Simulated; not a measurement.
A trace of molecular dynamics of a periodic cell of 16 atoms, Ca₄NF₁₁ (surface CaF2(100), adsorbate NF3, incident energy 10 eV, 20° from the normal).

The calculation used DFT LDA, scalar-relativistic, plane waves, PAW. Settings: PAW set soft_1, cutoff 420 eV, k mesh 2x2x1, fermi-dirac smearing 0.02 eV, no spin polarisation.

```yaml
ensemble: NVE (velocity Verlet)
starting_velocities: zero, but for any typed in the input
atoms_held: 1, 4
seed: 632266
```

```
time (fs)  T (K)  potential energy less start (eV)  conserved less start (meV/atom)
      0.0   5526                             0.000                             0.00
      9.0   6949                            -2.652                            -4.77
     18.0   7561                            -3.713                            -1.89
     27.0   8474                            -5.446                            -6.97
     36.0   8781                            -5.970                            -4.98
     45.0   8153                            -4.806                            -3.28
     54.0   6662                            -2.086                            -1.91
     63.0   6040                            -1.015                            -5.30
     72.0   4329                             2.126                            -2.51
     81.0   5076                             0.678                            -8.52
     90.0   6935                            -2.602                            -3.18
     99.0   8746                            -5.938                            -6.97
    108.0   8822                            -6.031                            -4.10
    117.0   8556                            -5.536                            -3.24
    126.0   7994                            -4.504                            -2.34
    135.0   7588                            -3.793                            -3.82
    144.0   6558                            -1.908                            -2.54
    153.0   6417                            -1.687                            -4.63
    162.0   6216                            -1.284                            -2.17
    171.0   6786                            -2.354                            -4.66
    180.0   7023                            -2.731                            -1.30
    189.0   8215                            -4.976                            -6.93
    198.0   7681                            -3.915                            -0.94
    207.0   8368                            -5.243                            -6.28
    216.0   7781                            -4.149                            -4.20
    225.0   6219                            -1.298                            -2.68
    234.0   5235                             0.489                            -2.32
```

Can this run be trusted? Judge the integration.

The conserved energy wandered by up to 10.5 meV per atom (net -3.6 meV per atom), which is poor conservation. A run of 0.24 ps of so small a system gives no equilibrium averages. Limits of this set-up: coarse k mesh, thin slab, slab without dipole correction, no dispersion correction for a molecule that may bind weakly, PAW files made for another functional. The time step was 3 fs.

Run time: 17 min on 1 thread of Intel(R) Xeon(R) Platinum 8259CL CPU @ 2.50GHz (Skylake/Cascade Lake), on a shared host, peak memory 0.79 GiB.
